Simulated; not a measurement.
# TlRh2: a trial structure relaxed

Aim: relax TlRh2 from this start, fluorite type (Fm-3m, No. 225), and see where it ends.

Computed with an electronic-structure code (DFT PBE, scalar-relativistic, plane waves, PAW, unless a step's input says otherwise).

## 1. The system as given

It takes space group Fm-3m (No. 225, cubic). Conventional cell: a = 5.985 Å, b = 5.985 Å, c = 5.985 Å, α = 90.00°, β = 90.00°, γ = 90.00°. Around Tl (site symmetry m-3m) lie 8 Rh at 2.59 Å. Rh (site symmetry -43m) is surrounded by 4 Tl at 2.59 Å.

As a file:

```
Tl Rh
1.0
     0.00000    2.99258    2.99258
     2.99258    0.00000    2.99258
     2.99258    2.99258    0.00000
Tl Rh
1 2
Cartesian
  0.0000 0.0000 0.0000
  1.4963 1.4963 1.4963
  4.4889 4.4889 4.4889
```

## 2. A first look at the start

Contents of input.yaml:

```yaml
crystal:
  lattice:
    - [0.0, 2.9925839884, 2.9925839884]
    - [2.9925839884, 0.0, 2.9925839884]
    - [2.9925839884, 2.9925839884, 0.0]
  atoms:
    - { symbol: Tl, position: [0.0, 0.0, 0.0] }
    - { symbol: Rh, position: [0.25, 0.25, 0.25] }
    - { symbol: Rh, position: [0.75, 0.75, 0.75] }
basis:
  ecutwfc: 420
kpoints:
  mp_grid: { grid: [6, 6, 6] }
hamiltonian:
  xc: pbe
scf:
  occupations: { method: gaussian, width: 0.1 }
  lower_state_search: "off"
output:
  forces: true
  stress: true
  eigenvalues: true
```

Command:

```bash
> dft run input.yaml --threads 1 --pin off --max-ram 2560MiB --backend cpu --events-out ev --progress --plain --runs-dir out
```

Log, cut to the lines that bear on the results:

```text
Warning: RAYON_NUM_THREADS=1 ignored (pool sized by the plan → 1); use --threads N
[...]
Pseudopotentials: kind: paw
Pseudopotential: Tl, paw, valence charge 13, recommended cutoff 420 eV (normal), Tl.paw
Pseudopotential: Rh, paw, valence charge 17, recommended cutoff 420 eV (normal), Rh.paw
Functional definition: PBE
[...]
Crystal: 3 atoms, lattice volume = 53.601 Å³
Basis set: ecut = 420 eV, 1067 PW (Γ), exchange–correlation on 60×60×60 points (8 copies of the dense FFT grid, shifted against one another)
Bands: 29, of which v1, the nominal top of the filled ones, is band 24 counted from 1 (23 counted from 0)
Symmetry: 48 space group operations
Space group: Fm-3m (ITA 225), of the structure as read, at distance tolerance 3.8e-5 Å
k-points: 16 of 216
[...]
SCF iter   1: F=—  HF=-24247.600706 eV  |F-HF|=—  |Δ(HF+E_count)|=         —  Δρ=6.74e-3  dr2=1.46e-2  ethr=1.77e-3  ⟨swp⟩=5.8  Hψ=1774  notcnv=0
[...]
SCF iter   6: F=-24247.599532 eV  HF=-24247.599532 eV  |F-HF|=4.86e-9  |Δ(HF+E_count)|=   3.20e-7  Δρ=5.01e-6  dr2=7.35e-9  ethr=2.13e-10  ⟨swp⟩=6.2  Hψ=2143  notcnv=0
[...]
SCF converged after 6 iterations
Free energy (F): -24247.599532 eV
[...]
E sigma→0 (E₀):  -24247.590206 eV
Entropy (-TS):   -0.018651 eV (-6.217 meV/atom)
Fermi energy:    16.147386 eV
[...]
--- Forces (eV/Å), atoms counted from 1 ---
  atom   1  Tl    -0.00000000    -0.00000000     0.00000000
  atom   2  Rh    -0.00000000     0.00000000    -0.00000000
  atom   3  Rh     0.00000000    -0.00000000    -0.00000000
[...]
--- Stress (GPa, compression-positive) ---
       17.918994       0.000000      -0.000000
       -0.000000      17.918994       0.000000
        0.000000       0.000000      17.918994
  P = ⅓ Tr σ = 17.9190 GPa (179.190 kbar)
--- Band table (eV; the first three rows and the last of 16) ---
[...]
```

Run time: 2.2 s. Hardware: 1 thread of Intel Xeon Platinum 8259CL at 2.50GHz (Skylake/Cascade Lake), shared host; peak memory 0.38 GiB.

The probe gives pressure 17.9 GPa, largest force 0.00 eV/Å, gap on this mesh none (metal). Stress or forces are large, so a loose relaxation on a coarse mesh comes first.

## 3. Rough relaxation on the coarse mesh

input.yaml, as its differences from that of step 2:

```diff
@@ -22 +22,6 @@
   eigenvalues: true
+relax:
+  adjacent_minimum: "off"
+  f_tol: 0.04
+  max_steps: 70
+  cell: { stress_tol: 0.4 }
```

Command:

```bash
> dft run input.yaml --threads 1 --pin off --max-ram 2560MiB --backend cpu --events-out ev --progress --plain --runs-dir out
```

Log:

```text
Warning: RAYON_NUM_THREADS=1 ignored (pool sized by the plan → 1); use --threads N
Engine: dft, x86_64-unknown-linux-gnu
[... 4 set-up lines as earlier in the session ...]
  parameter kappa = 0.804
  parameter beta = 0.06672455060314922
  exchange = pbe_x(kappa = kappa, mu = beta*pi^2/3)
  correlation = pbe_c(beta = beta)
Crystal: 3 atoms, lattice volume = 53.601 Å³
Basis set: ecut = 420 eV, 1067 PW (Γ), exchange–correlation on 60×60×60 points (8 copies of the dense FFT grid, shifted against one another)
Bands: 29, of which v1, the nominal top of the filled ones, is band 24 counted from 1 (23 counted from 0)
[... 2 set-up lines as earlier in the session ...]
k-points: 16 of 216
Non-local potential: Tl, projectors of the file, l = 0: 2, l = 1: 2, l = 2: 2, l = 3: 1
Non-local potential: Rh, projectors of the file, l = 0: 3, l = 1: 2, l = 2: 2, l = 3: 1
PAW form: soft (Blöchl's): semilocal exchange-correlation on the pseudo side does not see the compensation charge
PAW one-centre angular grid: Tl, 590 points (default); XC on 64 Gauss nodes
PAW one-centre angular grid: Rh, 590 points (default); XC on 64 Gauss nodes
Initial density: superposition of atomic densities (neutral atoms: chi_scale 0, normalization atom), corrected by the library's trained network
Initial wavefunctions: pseudopotential atomic-orbital guess
Functional: x = pbe(κ = 0.804, μ = 0.2195149727645171), c = pbe(β = 0.06672455060314922)
SCF iter   1: F=—  HF=-24247.600707 eV  |F-HF|=—  |Δ(HF+E_count)|=         —  Δρ=6.74e-3  dr2=1.46e-2  ethr=1.77e-3  ⟨swp⟩=5.8  Hψ=1774  notcnv=0
preconditioner: auto → LDOS  [metal: Δε(μ)=0.070 eV  Ē_g=10.133 eV  σ=0.100 eV  W_gap=0.38  n_scr=14 (ndim 8)  ℏωp=28.2 eV  f_vac=0.018  D(μ)=3.63/eV (n_scr^D=50)  β→1.0]
SCF iter   2: F=—  HF=-24247.600130 eV  |F-HF|=—  |Δ(HF+E_count)|=   5.77e-4  Δρ=2.41e-3  dr2=2.84e-3  ethr=3.11e-5  ⟨swp⟩=2.1  Hψ=815  notcnv=0
SCF iter   3: F=—  HF=-24247.599715 eV  |F-HF|=—  |Δ(HF+E_count)|=   4.15e-4  Δρ=1.26e-3  dr2=8.03e-4  ethr=6.05e-6  ⟨swp⟩=2.1  Hψ=787  notcnv=0
SCF iter   4: F=—  HF=-24247.599543 eV  |F-HF|=—  |Δ(HF+E_count)|=   1.72e-4  Δρ=3.58e-4  dr2=6.81e-5  ethr=1.71e-6  ⟨swp⟩=2.2  Hψ=620  notcnv=0
SCF iter   5: F=—  HF=-24247.599532 eV  |F-HF|=—  |Δ(HF+E_count)|=   1.11e-5  Δρ=5.73e-5  dr2=1.66e-6  ethr=1.45e-7  ⟨swp⟩=2.0  Hψ=569  notcnv=0
SCF iter   6: F=-24247.599532 eV  HF=-24247.599532 eV  |F-HF|=4.83e-9  |Δ(HF+E_count)|=   3.20e-7  Δρ=5.01e-6  dr2=7.33e-9  ethr=2.13e-10  ⟨swp⟩=6.1  Hψ=2150  notcnv=0
SCF 1 converged in 6 iterations: F = -24247.599532 eV  dr2 = 7.33e-9
relax step   1: F+E_penalty+E_count = -24247.59953173 eV  Δ(F+E_penalty+E_count) = +0.000e0 eV  max|allowed force component| = 1.850e-17 eV/Å  Δτ_max = 0.0000 Å  P = +17.919 GPa  Ω = 53.601 Å³  (6 SCF iters, dr2 threshold 1.00e-7 eV, accepted)
Crystal: 3 atoms, lattice volume = 61.828 Å³
Basis set: ecut = 420 eV, 1243 PW (Γ), exchange–correlation on 60×60×60 points (8 copies of the dense FFT grid, shifted against one another)
Initial density: handed on by an earlier stage of this run
Initial wavefunctions: those handed on with the density
iter 1 solved again at ethr=2.22e-4 eV; its pass at ethr=3.10e-3 eV (dr2=1.05e-1 eV) is discarded
SCF iter   1: F=—  HF=-24247.910818 eV  |F-HF|=—  |Δ(HF+E_count)|=         —  Δρ=1.18e-2  dr2=1.06e-1  ethr=2.22e-4  ⟨swp⟩=1.0  Hψ=2448  notcnv=0
preconditioner: auto → LDOS  [metal: Δε(μ)=0.028 eV  Ē_g=9.149 eV  σ=0.100 eV  W_gap=0.16  n_scr=14 (ndim 8)  ℏωp=26.3 eV  f_vac=0.036  D(μ)=4.44/eV (n_scr^D=58)  β→1.0]
SCF iter   2: F=—  HF=-24247.898913 eV  |F-HF|=—  |Δ(HF+E_count)|=   1.19e-2  Δρ=7.91e-3  dr2=3.12e-2  ethr=2.22e-4  ⟨swp⟩=2.6  Hψ=847  notcnv=0
SCF iter   3: F=—  HF=-24247.893805 eV  |F-HF|=—  |Δ(HF+E_count)|=   5.11e-3  Δρ=1.34e-3  dr2=1.27e-3  ethr=6.63e-5  ⟨swp⟩=3.0  Hψ=999  notcnv=0  defer=1
SCF iter   4: F=—  HF=-24247.893636 eV  |F-HF|=—  |Δ(HF+E_count)|=   1.69e-4  Δρ=2.23e-4  dr2=3.26e-5  ethr=2.71e-6  ⟨swp⟩=2.3  Hψ=644  notcnv=0  defer=1
SCF iter   5: F=—  HF=-24247.893648 eV  |F-HF|=—  |Δ(HF+E_count)|=   1.20e-5  Δρ=3.15e-5  dr2=4.51e-7  ethr=6.94e-8  ⟨swp⟩=2.0  Hψ=642  notcnv=0  defer=1
SCF iter   6: F=-24247.893648 eV  HF=-24247.893648 eV  |F-HF|=5.06e-9  |Δ(HF+E_count)|=   1.47e-7  Δρ=4.01e-6  dr2=4.22e-9  ethr=6.38e-10  ⟨swp⟩=6.5  Hψ=1865  notcnv=0
SCF 2 converged in 6 iterations: F = -24247.893648 eV  dr2 = 4.22e-9
relax step   2: F+E_penalty+E_count = -24247.89364821 eV  Δ(F+E_penalty+E_count) = -2.941e-1 eV  max|allowed force component| = 1.449e-16 eV/Å  Δτ_max = 0.0000 Å  P = -3.280 GPa  Ω = 61.828 Å³  energy of the carried Pulay correction = -5.220e-3 eV  (6 SCF iters, dr2 threshold 3.00e-7 eV, accepted)
Crystal: 3 atoms, lattice volume = 60.394 Å³
iter 1 solved again at ethr=8.28e-6 eV; its pass at ethr=3.10e-3 eV (dr2=3.89e-3 eV) is discarded
SCF iter   1: F=—  HF=-24247.913401 eV  |F-HF|=—  |Δ(HF+E_count)|=         —  Δρ=2.07e-3  dr2=3.22e-3  ethr=8.28e-6  ⟨swp⟩=1.1  Hψ=2143  notcnv=0
preconditioner: auto → LDOS  [metal: Δε(μ)=0.086 eV  Ē_g=9.284 eV  σ=0.100 eV  W_gap=0.45  n_scr=14 (ndim 8)  ℏωp=26.6 eV  f_vac=0.028  D(μ)=4.40/eV (n_scr^D=58)  β→1.0]
SCF iter   2: F=—  HF=-24247.913118 eV  |F-HF|=—  |Δ(HF+E_count)|=   2.83e-4  Δρ=1.67e-3  dr2=1.51e-3  ethr=6.84e-6  ⟨swp⟩=3.0  Hψ=872  notcnv=0
SCF iter   3: F=—  HF=-24247.912832 eV  |F-HF|=—  |Δ(HF+E_count)|=   2.86e-4  Δρ=2.27e-4  dr2=3.62e-5  ethr=3.21e-6  ⟨swp⟩=3.0  Hψ=865  notcnv=0
SCF iter   4: F=—  HF=-24247.912830 eV  |F-HF|=—  |Δ(HF+E_count)|=   2.73e-6  Δρ=3.35e-5  dr2=6.57e-7  ethr=7.71e-8  ⟨swp⟩=2.1  Hψ=591  notcnv=0
SCF iter   5: F=-24247.912830 eV  HF=-24247.912830 eV  |F-HF|=4.25e-9  |Δ(HF+E_count)|=   2.00e-7  Δρ=4.52e-6  dr2=6.29e-9  ethr=6.38e-10  ⟨swp⟩=5.1  Hψ=1753  notcnv=0
SCF 3 converged in 5 iterations: F = -24247.912830 eV  dr2 = 6.29e-9
relax step   3: F+E_penalty+E_count = -24247.91282986 eV  Δ(F+E_penalty+E_count) = -1.918e-2 eV  max|allowed force component| = 1.511e-16 eV/Å  Δτ_max = 0.0000 Å  P = -0.754 GPa  Ω = 60.394 Å³  energy of the carried Pulay correction = -4.364e-3 eV  (5 SCF iters, dr2 threshold 3.00e-7 eV, accepted)
Crystal: 3 atoms, lattice volume = 59.979 Å³
Basis set: ecut = 420 eV, 1211 PW (Γ), exchange–correlation on 60×60×60 points (8 copies of the dense FFT grid, shifted against one another)
iter 1 solved again at ethr=3.85e-7 eV; its pass at ethr=3.10e-3 eV (dr2=1.81e-4 eV) is discarded
SCF iter   1: F=—  HF=-24247.914040 eV  |F-HF|=—  |Δ(HF+E_count)|=         —  Δρ=5.99e-4  dr2=2.64e-4  ethr=3.85e-7  ⟨swp⟩=2.0  Hψ=2119  notcnv=0
preconditioner: auto → LDOS  [metal: Δε(μ)=0.085 eV  Ē_g=9.327 eV  σ=0.100 eV  W_gap=0.44  n_scr=14 (ndim 8)  ℏωp=26.7 eV  f_vac=0.028  D(μ)=4.34/eV (n_scr^D=58)  β→1.0]
SCF iter   2: F=—  HF=-24247.914026 eV  |F-HF|=—  |Δ(HF+E_count)|=   1.45e-5  Δρ=4.77e-4  dr2=1.21e-4  ethr=3.85e-7  ⟨swp⟩=2.0  Hψ=795  notcnv=0
SCF iter   3: F=—  HF=-24247.914002 eV  |F-HF|=—  |Δ(HF+E_count)|=   2.33e-5  Δρ=6.41e-5  dr2=2.85e-6  ethr=2.59e-7  ⟨swp⟩=3.0  Hψ=855  notcnv=0
SCF iter   4: F=-24247.914002 eV  HF=-24247.914002 eV  |F-HF|=1.00e-8  |Δ(HF+E_count)|=   3.48e-7  Δρ=9.47e-6  dr2=5.09e-8  ethr=6.38e-10  ⟨swp⟩=5.1  Hψ=1774  notcnv=0
SCF 4 converged in 4 iterations: F = -24247.914002 eV  dr2 = 5.09e-8
relax step   4: F+E_penalty+E_count = -24247.91400186 eV  Δ(F+E_penalty+E_count) = -1.172e-3 eV  max|allowed force component| = 2.236e-16 eV/Å  Δτ_max = 0.0000 Å  P = +0.049 GPa  Ω = 59.979 Å³  energy of the carried Pulay correction = -4.113e-3 eV  (4 SCF iters, dr2 threshold 3.00e-7 eV, accepted)
Initial wavefunctions: pseudopotential atomic-orbital guess (no wavefunctions were taken with the density)
iter 1 solved again at ethr=2.12e-7 eV; its pass at ethr=3.10e-3 eV (dr2=9.99e-5 eV) is discarded
SCF iter   1: F=—  HF=-24247.911438 eV  |F-HF|=—  |Δ(HF+E_count)|=         —  Δρ=1.13e-3  dr2=2.47e-5  ethr=2.12e-7  ⟨swp⟩=3.0  Hψ=2928  notcnv=0
preconditioner: auto → LDOS  [metal: Δε(μ)=0.085 eV  Ē_g=9.328 eV  σ=0.100 eV  W_gap=0.44  n_scr=14 (ndim 8)  ℏωp=26.7 eV  f_vac=0.028  D(μ)=4.34/eV (n_scr^D=58)  β→1.0]
SCF iter   2: F=—  HF=-24247.917355 eV  |F-HF|=—  |Δ(HF+E_count)|=   5.92e-3  Δρ=6.47e-5  dr2=3.80e-6  ethr=5.25e-8  ⟨swp⟩=2.3  Hψ=689  notcnv=0
SCF iter   3: F=—  HF=-24247.917346 eV  |F-HF|=—  |Δ(HF+E_count)|=   8.44e-6  Δρ=1.89e-5  dr2=2.36e-7  ethr=8.08e-9  ⟨swp⟩=2.1  Hψ=614  notcnv=0
SCF iter   4: F=—  HF=-24247.917347 eV  |F-HF|=—  |Δ(HF+E_count)|=   5.46e-7  Δρ=8.73e-6  dr2=4.32e-8  ethr=5.03e-10  ⟨swp⟩=2.6  Hψ=796  notcnv=0
SCF iter   5: F=—  HF=-24247.917347 eV  |F-HF|=—  |Δ(HF+E_count)|=   6.23e-9  Δρ=2.57e-6  dr2=3.86e-9  ethr=9.19e-11  ⟨swp⟩=2.3  Hψ=739  notcnv=0
SCF iter   6: F=-24247.917347 eV  HF=-24247.917347 eV  |F-HF|=0.00e0  |Δ(HF+E_count)|=  3.64e-10  Δρ=3.70e-7  dr2=6.34e-11  ethr=4.09e-12  ⟨swp⟩=4.0  Hψ=1477  notcnv=0
SCF 5 converged in 6 iterations: F = -24247.917347 eV  dr2 = 6.34e-11
relax step   5: F+E_penalty+E_count = -24247.91734693 eV  Δ(F+E_penalty+E_count) = -3.345e-3 eV  max|allowed force component| = 2.298e-16 eV/Å  Δτ_max = 0.0000 Å  P = +0.025 GPa  Ω = 59.979 Å³  stress off target by 2.49e-2 GPa  SCF on the basis re-selected at this cell (its energy is not comparable with the rows above)  (6 SCF iters)
basis re-selected at this cell: Δ(F+E_penalty+E_count) = -3.345e-3 eV, ΔP = -0.025 GPa vs the last step (what re-selecting the basis moved, of the pressure what is left beyond the Pulay correction that the steps carried, after the strain that the cell walked since its last selection, with what the two solves' SCF thresholds leave and, on support functions, any second-order correction that the steps lacked; it is no measure of the basis error at this ecutwfc). This SCF's stress stands 2.49e-2 GPa from its target on what of the cell is left free (relax.cell.stress_tol is 4.00e-1 GPa) and its largest allowed force component is 2.30e-16 eV/Å (relax.f_tol is 4.00e-2 eV/Å): within both
SCF converged after 6 iterations
Free energy (F): -24247.917347 eV
Harris-Foulkes:  -24247.917347 eV  (|F-HF|=0.00e0)
Internal energy: -24247.895644 eV  (E = F + TS)
E sigma→0 (E₀):  -24247.906496 eV
Entropy (-TS):   -0.021702 eV (-7.234 meV/atom)
Fermi energy:    13.853576 eV
--- Per-component energies (eV) ---
  E_band       = -351.063903
  E_kinetic    = 1487.414002
  E_local      = -5115.629776  (includes V_loc(G=0)·N_el)
  E_nonlocal   = 1034.639219
  E_hartree    = 1882.911563
  E_xc         = -670.940211
  E_vxc        = -694.893470  (∫ρ·V_xc dr)
  E_paw        = -17346.660263  (= ΣΔE_a)
  E_vpaw       = -828.418525  (= ΣTr[D̂ρ^β])
  E_aug_tail   = 0.001805  (compensation charges beyond the density's cutoff)
  E_ewald      = -5519.631983
  E_smearing   = -0.021702  (= −TS)
  E_closure    = -0.000000  (closes the sum)
  Σ components = -24247.917347   (vs F -24247.917347, Δ=0.00e0)
--- Forces (eV/Å), atoms counted from 1 ---
  atom   1  Tl     0.00000000     0.00000000     0.00000000
  atom   2  Rh     0.00000000     0.00000000     0.00000000
  atom   3  Rh    -0.00000000    -0.00000000    -0.00000000
  max |Σ_I F_I| component: 7.40e-17 eV/Å
--- Stress (GPa, compression-positive) ---
        0.024867      -0.000000      -0.000000
       -0.000000       0.024867      -0.000000
       -0.000000       0.000000       0.024867
  P = ⅓ Tr σ = 0.0249 GPa (0.249 kbar)
--- Band table (eV; the first three rows and the last of 16) ---
  k-point 0: bands = ["-63.4813", "-63.4650", "-31.4443", "-31.4443", "-31.4443", "-31.3725", "-31.3725", "-31.3725", "2.9585", "2.9585", "2.9585", "3.0825", "3.0825", "5.4852", "10.8783", "10.8783", "10.8783", "11.6325", "11.6325", "13.8777", "13.8777", "13.8777", "14.5270", "14.5270", "19.0846", "21.1846", "21.1846", "21.1846", "21.7370"]
  k-point 1: bands = ["-63.4801", "-63.4661", "-31.4395", "-31.4395", "-31.4394", "-31.3782", "-31.3774", "-31.3774", "2.9421", "2.9569", "2.9569", "3.0960", "3.0960", "5.7794", "10.8349", "11.0220", "11.0220", "11.7514", "11.7514", "13.5876", "13.7393", "13.7393", "14.2191", "14.2191", "17.9016", "19.7599", "20.4533", "20.4533", "22.4817"]
  k-point 2: bands = ["-63.4771", "-63.4691", "-31.4268", "-31.4265", "-31.4265", "-31.3925", "-31.3906", "-31.3906", "2.9056", "2.9529", "2.9529", "3.1241", "3.1241", "6.4985", "10.7818", "11.3811", "11.3811", "12.1145", "12.1145", "13.0671", "13.3339", "13.3339", "13.5482", "13.5482", "15.1982", "19.9147", "19.9147", "20.0808", "22.7001"]
  k-point 15: bands = ["-63.4743", "-63.4717", "-31.4590", "-31.4531", "-31.4297", "-31.3877", "-31.3647", "-31.3607", "2.8581", "2.9314", "2.9729", "3.0979", "3.1994", "7.4066", "10.5533", "11.5863", "11.7888", "11.9785", "12.6163", "13.2046", "13.2481", "13.3621", "13.4832", "13.7505", "14.5628", "15.6121", "15.6219", "22.0115", "22.0157"]
--- Relaxed structure (4 steps of the walk, 4 accepted, 1 SCFs on fresh bases) ---
  F+E_penalty+E_count = -24247.91734693 eV   max|allowed force component| = 2.298e-16 eV/Å   (the final SCF, on the basis selected at the relaxed cell)
  cell:  # Å, volume = 59.9791 Å³
    - [1.8598107920068903e-33, 3.106871283073379, 3.106871283073379]
    - [3.106871283073379, 1.1209818472370297e-33, 3.106871283073379]
    - [3.106871283073379, 3.106871283073379, 5.98706213865232e-34]
  atoms:
    - { symbol: Tl, position: [-3.1443470265164694e-33, 4.622708837720358e-33, 1.635315199276947e-33] }
    - { symbol: Rh, position: [0.24999999999999997, 0.24999999999999997, 0.24999999999999997] }
    - { symbol: Rh, position: [0.75, 0.75, 0.75] }
```


The steps of the relaxation:

| step | E - E(step 1) (eV/cell) | largest force component (eV/Å) | pressure (GPa) | volume (Å³) |
| --- | --- | --- | --- | --- |
| 1 | 0.0000 | 0.0000 | 17.92 | 53.60 |
| 2 | -0.2941 | 0.0000 | -3.28 | 61.83 |
| 3 | -0.3133 | 0.0000 | -0.75 | 60.39 |
| 4 | -0.3145 | 0.0000 | 0.05 | 59.98 |
| 5 | -0.3178 | 0.0000 | 0.02 | 59.98 |

Step 1 is the start. Step 5 repeats the geometry before it on a plane-wave basis chosen anew for that cell, so its energy need not be comparable with the rows above.

Lengths and angles in the start's conventional setting:

|  | before | after | change |
| --- | --- | --- | --- |
| a (Å) | 5.985 | 6.214 | +3.8 % |
| b (Å) | 5.985 | 6.214 | +3.8 % |
| c (Å) | 5.985 | 6.214 | +3.8 % |
| volume (Å³/atom) | 17.87 | 19.99 | +11.9 % |
| shortest distance (Å) | 2.592 | 2.691 | +3.8 % |
| space group (0.01 Å) | Fm-3m | Fm-3m | same |

Forces and stress were held to the start's 48 operations: a distortion of lower symmetry was not tested.

## 4. Relaxing cell and atoms

Contents of input.yaml:

```yaml
crystal:
  lattice:
    - [0.0, 3.1068712831, 3.1068712831]
    - [3.1068712831, 0.0, 3.1068712831]
    - [3.1068712831, 3.1068712831, 0.0]
  atoms:
    - { symbol: Tl, position: [0.0, 0.0, 0.0] }
    - { symbol: Rh, position: [0.25, 0.25, 0.25] }
    - { symbol: Rh, position: [0.75, 0.75, 0.75] }
basis:
  ecutwfc: 420
kpoints:
  mp_grid: { grid: [14, 14, 14] }
hamiltonian:
  xc: pbe
scf:
  occupations: { method: gaussian, width: 0.1 }
output:
  forces: true
  stress: true
  eigenvalues: true
relax:
  adjacent_minimum: "off"
  f_tol: 0.01
  max_steps: 80
  cell: { stress_tol: 0.05 }
```

Command:

```bash
> dft run input.yaml --threads 1 --pin off --max-ram 2560MiB --backend cpu --events-out ev --progress --plain --runs-dir out
```

Log, cut to the lines that bear on the results:

```text
Warning: RAYON_NUM_THREADS=1 ignored (pool sized by the plan → 1); use --threads N
[...]
[... 4 set-up lines as earlier in the session ...]
[...]
Crystal: 3 atoms, lattice volume = 59.979 Å³
Basis set: ecut = 420 eV, 1211 PW (Γ), exchange–correlation on 60×60×60 points (8 copies of the dense FFT grid, shifted against one another)
Bands: 29, of which v1, the nominal top of the filled ones, is band 24 counted from 1 (23 counted from 0)
[... 1 set-up line as earlier in the session ...]
Space group: Fm-3m (ITA 225), of the structure as read, at distance tolerance 3.9e-5 Å
k-points: 104 of 2744
[...]
SCF iter   1: F=—  HF=-24247.919575 eV  |F-HF|=—  |Δ(HF+E_count)|=         —  Δρ=6.72e-3  dr2=8.26e-3  ethr=1.77e-3  ⟨swp⟩=5.9  Hψ=11503  notcnv=0
[...]
  atom   1  Tl    -0.00000000     0.00000000    -0.00000000
  atom   2  Rh    -0.00000000     0.00000000     0.00000000
  atom   3  Rh     0.00000000     0.00000000    -0.00000000
[...]
--- Stress (GPa, compression-positive) ---
        0.037241      -0.000000      -0.000000
        0.000000       0.037241       0.000000
       -0.000000      -0.000000       0.037241
  P = ⅓ Tr σ = 0.0372 GPa (0.372 kbar)
--- Band table (eV; the first three rows and the last of 104) ---
[...]
--- Relaxed structure (1 steps of the walk, 1 accepted, 1 SCFs on fresh bases) ---
  F+E_penalty+E_count = -24247.91968576 eV   max|allowed force component| = 2.313e-17 eV/Å   (the final SCF, on the basis selected at the relaxed cell)
  cell:  # Å, volume = 59.9791 Å³
    - [0.0, 3.1068712831, 3.1068712831]
    - [3.1068712831, 0.0, 3.1068712831]
    - [3.1068712831, 3.1068712831, 0.0]
  atoms:
    - { symbol: Tl, position: [0.0, 0.0, 0.0] }
    - { symbol: Rh, position: [0.24999999999999997, 0.24999999999999997, 0.24999999999999997] }
    - { symbol: Rh, position: [0.7499999999999999, 0.7499999999999999, 0.7499999999999999] }
```


Step by step:

```
step  E - E(step 1) (eV/cell)  largest force component (eV/Å)  pressure (GPa)  volume (Å³)
   1                   0.0000                          0.0000            0.04        59.98
   2                   0.0000                          0.0000            0.04        59.98
```

Step 1 is the start. Step 2 repeats the geometry before it on a plane-wave basis chosen anew for that cell, so its energy need not be comparable with the rows above.

Lengths and angles in the start's conventional setting:

|  | before | after | change |
| --- | --- | --- | --- |
| a (Å) | 6.214 | 6.214 | 0.0 % |
| b (Å) | 6.214 | 6.214 | 0.0 % |
| c (Å) | 6.214 | 6.214 | 0.0 % |
| volume (Å³/atom) | 19.99 | 19.99 | 0.0 % |
| shortest distance (Å) | 2.691 | 2.691 | 0.0 % |
| space group (0.01 Å) | Fm-3m | Fm-3m | same |

The run keeps the 48 symmetry operations of the start, so it could not have lowered the symmetry.

(Continued in part 2 of 2.)
